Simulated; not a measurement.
# EuNiGe3: the cost of one run

Program: an electronic-structure code. Level of theory: DFT PBE+U (U_eff = 6 eV on Eu 4f), scalar-relativistic, plane waves, PAW. These are calculated values, not measurements.

These runs use a low cutoff (300 eV) and a coarse mesh on purpose, to show what cheap settings give: their numbers aren't properties of the material.

**1. The structure to begin with**

It takes space group I4mm (No. 107, tetragonal). The conventional cell has a = 4.349 Å, b = 4.349 Å, c = 10.120 Å, α = 90.00°, β = 90.00°, γ = 90.00°. Eu (site symmetry 4mm) has 12 Ge at 3.19 to 3.37 Å and 5 Ni at 3.44 to 3.51 Å as nearest neighbours. Around Ni (site symmetry 4mm) lie 5 Ge at 2.39 to 2.40 Å. Ge (site symmetry 2mm) is surrounded by 2 Ni at 2.40 Å and 2 Ge at 2.73 Å. Around Ge (site symmetry 4mm) lie 1 Ni at 2.39 Å and 4 Ge at 2.73 Å.

Coordinates:

```cif
data_structure
_symmetry_space_group_name_H-M 'I4mm'
_symmetry_Int_Tables_number 107
_cell_length_a 4.3489
_cell_length_b 4.3489
_cell_length_c 10.1203
_cell_angle_alpha 90.000
_cell_angle_beta 90.000
_cell_angle_gamma 90.000
_cell_volume 191.41
loop_
_atom_site_label
_atom_site_type_symbol
_atom_site_symmetry_multiplicity
_atom_site_Wyckoff_symbol
_atom_site_fract_x
_atom_site_fract_y
_atom_site_fract_z
_atom_site_occupancy
Eu1 Eu 2 a 0.00000 0.00000 0.00090 1
Ni1 Ni 2 a 0.00000 0.00000 0.34746 1
Ge1 Ge 4 b 0.50000 0.00000 0.24699 1
Ge2 Ge 2 a 0.50000 0.50000 0.08316 1
```

Starting moments: Eu 7.59, -7.59; Ni 0.05, -0.05 μB.

**2. A single point with the electronic structure**

Input file input.yaml:

```yaml
crystal:
  lattice:
    - [4.3489062191, 0.0, 0.0]
    - [0.0, 4.3489062191, 0.0]
    - [0.0, 0.0, 10.1203016151]
  atoms:
    - { symbol: Eu, position: [0.0, 0.0, 0.0008979051], spin: 7.59 }
    - { symbol: Ni, position: [0.0, 0.0, 0.3474558502], spin: 0.05 }
    - { symbol: Ge, position: [0.5, 0.0, 0.2469937942] }
    - { symbol: Ge, position: [0.0, 0.5, 0.2469937942] }
    - { symbol: Ge, position: [0.0, 0.0, 0.5831597407] }
    - { symbol: Eu, position: [0.5, 0.5, 0.5008979667], spin: -7.59 }
    - { symbol: Ni, position: [0.5, 0.5, 0.8474555313], spin: -0.05 }
    - { symbol: Ge, position: [1.0, 0.5, 0.7469938071] }
    - { symbol: Ge, position: [0.5, 1.0, 0.7469938071] }
    - { symbol: Ge, position: [0.5, 0.5, 1.0831598028] }
basis:
  ecutwfc: 300
  ecutrho_ratio: 4
kpoints:
  mp_grid: { grid: [4, 4, 2] }
  band_path:
    path:
      - [[0.0, 0.0, 0.0], [0.5, 0.5, 0.0], [0.5, 0.5, 0.5], [0.5, 0.0, 0.5], [0.0, 0.0, 0.0], [0.0, 0.0, 1.0], [0.40766993, 0.0, 1.0]]
      - [[0.59233007, 0.0, 0.0], [0.0, 0.0, 0.0]]
      - [[0.5, 0.5, 0.0], [0.59233007, 0.40766993, 0.0]]
      - [[0.40766993, 0.40766993, 1.0], [0.0, 0.0, 1.0]]
    npoints: 10
hamiltonian:
  xc: pbe
  hubbard: { sites: [{ species: Eu, l: f, u_eff: 6.0 }] }
scf:
  occupations: { method: gaussian, width: 0.05 }
  lower_state_search: "off"
  n_extra_bands: 48
output:
  forces: true
  stress: true
  eigenvalues: true
  populations: true
  hubbard: { sites: [{ species: Eu, l: f }] }
  dos: { projected: true, de: 0.02, nscf_kmesh: { grid: [6, 6, 3] } }
  bader: false
magnetization:
  spin_polarized: true
checkpoint:
  read: start.run
  write: ck
  compress: false
  write_wavefunctions: false
  write_every: 100000
```

start.run is the folder with the converged state of an earlier run on this cell.

Run with:

```
> dft run input.yaml --threads 4 --pin off --max-ram 10240MiB --backend cpu --events-out ev --progress --plain --runs-dir out
```

Q: Estimate wall time and peak memory on 4 threads of AMD EPYC 9R45 (Zen 5), shared host.

About 33 s, with a peak of 2.2 GiB.
